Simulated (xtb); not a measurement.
**[C2H12PSi2]+ (SMILES C[C@@H]([SiH3])[SiH2][P@H3+]): GFN2-xTB**

Aim: the vertical ionisation energy of [C2H12PSi2]+ at GFN2-xTB, from 2 runs. 

The calculation is run with xtb 6.7.1.

2 further runs of the same task are left out: 2 set aside as unsound or not needed.

**1. The system as given**

The species is [C2H12PSi2]+ (17 atoms), meant as a singlet with charge +1. As SMILES, `C[C@@H]([SiH3])[SiH2][P@H3+]`. Geometry: relaxed at GFN2-xTB. This is one conformer, not always the lowest.

Bond lengths: C1–C2 1.535 Å, C2–Si3 1.951 Å, C2–Si4 1.893 Å, Si4–P5 2.375 Å, C1–H6 1.089 Å, C1–H7 1.087 Å, C1–H8 1.093 Å, C2–H9 1.094 Å, Si3–H10 1.470 Å, Si3–H11 1.459 Å, Si3–H12 1.456 Å, Si4–H13 1.467 Å, Si4–H14 1.462 Å, P5–H15 1.376 Å, P5–H16 1.379 Å, P5–H17 1.378 Å. Some angles: C1–C2–Si3 110.3°, C1–C2–Si4 110.8°, Si3–C2–Si4 114.7°, C2–Si4–P5 101.0°, C1–C2–H9 107.6°, Si3–C2–H9 105.9°, Si4–C2–H9 107.1°, C2–C1–H6 112.4°, C2–C1–H7 110.1°, C2–C1–H8 110.7°.

**2. Energy and gradient at GFN2-xTB**

Input file coord:

```
$coord angs
    -1.0346900     0.1947000     1.2834400  C
     0.1763900    -0.6625500     0.8891400  C
    -0.3922100    -2.1676600    -0.2146300  Si
     1.5395400     0.4074000     0.1271200  Si
     0.2761300     1.7558700    -1.3650900  P
    -0.7639200     1.0124200     1.9498000  H
    -1.7734500    -0.4158000     1.7961600  H
    -1.5156900     0.6159600     0.3969200  H
     0.5844900    -1.0994200     1.8054600  H
    -0.9440200    -1.5530000    -1.4309400  H
     0.8033000    -2.9478200    -0.5160300  H
    -1.4034000    -2.8938800     0.5404800  H
     2.1095100     1.4969300     0.9264600  H
     2.4802500    -0.1881200    -0.8197000  H
    -0.6788000     1.1913800    -2.1791600  H
     0.9893100     2.4416900    -2.3261100  H
    -0.4527200     2.8119100    -0.8632900  H
$end
```

The run is started by

```bash
$ xtb coord -c 1 --grad --gfn 2 | tee run.log
```

The program printed:

```text
* xtb version 6.7.1
[...]
          :  # basis functions                  50          :
[...]
          :  # electrons                        32          :
[...]
          :  Hamiltonian                  GFN2-xTB          :
[...]
          :  net charge                          1          :
          :  unpaired electrons                  0          :
[...]
   *** convergence criteria satisfied after 14 iterations ***
[...]
         ::                     SUMMARY                     ::
         :::::::::::::::::::::::::::::::::::::::::::::::::::::
         :: total energy             -15.947680806542 Eh    ::
         :: gradient norm              0.000690671594 Eh/a0 ::
         :: HOMO-LUMO gap              3.915054094042 eV    ::
         ::.................................................::
         :: SCC energy               -16.129447874522 Eh    ::
         :: -> isotropic ES            0.109577298427 Eh    ::
         :: -> anisotropic ES         -0.004399144527 Eh    ::
         :: -> anisotropic XC          0.003611514414 Eh    ::
         :: -> dispersion             -0.012179068101 Eh    ::
         :: repulsion energy           0.181767067980 Eh    ::
         :: add. restraining           0.000000000000 Eh    ::
         :: total charge               1.000000000000 e     ::
         :::::::::::::::::::::::::::::::::::::::::::::::::::::
[...]
        16        2.0000           -0.5366753             -14.6037 (HOMO)
        17                         -0.3927997             -10.6886 (LUMO)
[...]
     #   Z          covCN         q      C6AA      α(0)
     1   6 C        3.784    -0.119    22.794     6.801
     2   6 C        3.639    -0.209    25.074     7.202
     3  14 Si       3.672     0.471    98.056    18.975
     4  14 Si       3.674     0.507    97.148    18.886
     5  15 P        3.836     0.048   158.092    22.586
     6   1 H        0.925     0.054     2.271     2.357
     7   1 H        0.925     0.071     2.076     2.253
     8   1 H        0.924     0.038     2.479     2.462
     9   1 H        0.924     0.056     2.246     2.344
    10   1 H        0.916    -0.085     5.076     3.524
    11   1 H        0.919    -0.068     4.557     3.339
    12   1 H        0.920    -0.042     3.903     3.090
    13   1 H        0.917    -0.003     3.117     2.761
    14   1 H        0.919    -0.013     3.299     2.840
[...]
molecular dipole:
                 x           y           z       tot (Debye)
 q only:        1.030       0.869      -0.905
   full:        0.967       1.175      -0.900       4.493
molecular quadrupole (traceless):
[...]
          | TOTAL ENERGY              -15.947680806542 Eh   |
          | GRADIENT NORM               0.000690671594 Eh/α |
          | HOMO-LUMO GAP               3.915054094042 eV   |
           -------------------------------------------------
[...]
```

Standard error:

```text
normal termination of xtb
```

Wall time 0.054 s (1 thread of Intel Xeon Platinum 8259CL at 2.50GHz (Skylake/Cascade Lake), shared host).

**3. Doublet [C2H12PSi2]2+**

coord is that of step 2.

The run is started by

```bash
$ xtb coord -c 2 --uhf 1 --grad --gfn 2 --json > xtb.out
```

The program printed, shortened:

```text
* xtb version 6.7.1
[...]
          :  # basis functions                  50          :
[...]
          :  # electrons                        31          :
[...]
          :  Hamiltonian                  GFN2-xTB          :
[...]
          :  net charge                          2          :
          :  unpaired electrons                  1          :
[...]
   *** convergence criteria satisfied after 17 iterations ***
[...]
         ::                     SUMMARY                     ::
         :::::::::::::::::::::::::::::::::::::::::::::::::::::
         :: total energy             -15.311298562133 Eh    ::
         :: gradient norm              0.076685590099 Eh/a0 ::
         :: HOMO-LUMO gap              4.703443991376 eV    ::
         ::.................................................::
         :: SCC energy               -15.493065630114 Eh    ::
         :: -> isotropic ES            0.347047511037 Eh    ::
         :: -> anisotropic ES         -0.024441915945 Eh    ::
         :: -> anisotropic XC          0.004722268306 Eh    ::
         :: -> dispersion             -0.010461686571 Eh    ::
         :: repulsion energy           0.181767067980 Eh    ::
         :: add. restraining           0.000000000000 Eh    ::
         :: total charge               2.000000000000 e     ::
         :::::::::::::::::::::::::::::::::::::::::::::::::::::
[...]
        16        1.0519           -0.7343313             -19.9822 (HOMO)
        17                         -0.5614830             -15.2787 (LUMO)
[...]
molecular dipole:
                 x           y           z       tot (Debye)
 q only:        0.993       0.121      -0.571
   full:        1.000       0.189      -0.345       2.731
molecular quadrupole (traceless):
[...]
          | TOTAL ENERGY              -15.311298562133 Eh   |
          | GRADIENT NORM               0.076685590099 Eh/α |
          | HOMO-LUMO GAP               4.703443991376 eV   |
           -------------------------------------------------
[...]
```

Standard error:

```text
normal termination of xtb
```

Wall time 0.058 s (1 thread of Intel Xeon Platinum 8259CL at 2.50GHz (Skylake/Cascade Lake), shared host).

**4. Outcome**

At GFN2-xTB:

| quantity | value |
| --- | --- |
| singlet [C2H12PSi2]+: total energy | -15.94768 Eh |
| singlet [C2H12PSi2]+: HOMO energy | -14.60 eV |
| singlet [C2H12PSi2]+: LUMO energy | -10.69 eV |
| singlet [C2H12PSi2]+: HOMO–LUMO gap | 3.92 eV |
| singlet [C2H12PSi2]+: dispersion energy | -31.98 kJ/mol |
| singlet [C2H12PSi2]+: largest force on an atom | 0.018 eV/Å |
| singlet [C2H12PSi2]+: mean polarisability (D4 model) | 105.7 bohr³ |
| doublet [C2H12PSi2]2+: total energy | -15.31130 Eh |
| doublet [C2H12PSi2]2+: HOMO energy (partly filled) | -19.98 eV |
| doublet [C2H12PSi2]2+: LUMO energy | -15.28 eV |
| doublet [C2H12PSi2]2+: dispersion energy | -27.47 kJ/mol |
| doublet [C2H12PSi2]2+: largest force on an atom | 2.494 eV/Å |
| doublet [C2H12PSi2]2+: mean polarisability (D4 model) | 99.8 bohr³ |
| vertical ionisation energy (to the doublet dication) | 17.317 eV |

What this shows: Removing an electron at fixed nuclei costs 17.32 eV (1671 kJ/mol). xTB total energies overstate such differences by several eV unless an empirical shift is taken off; none is applied here.
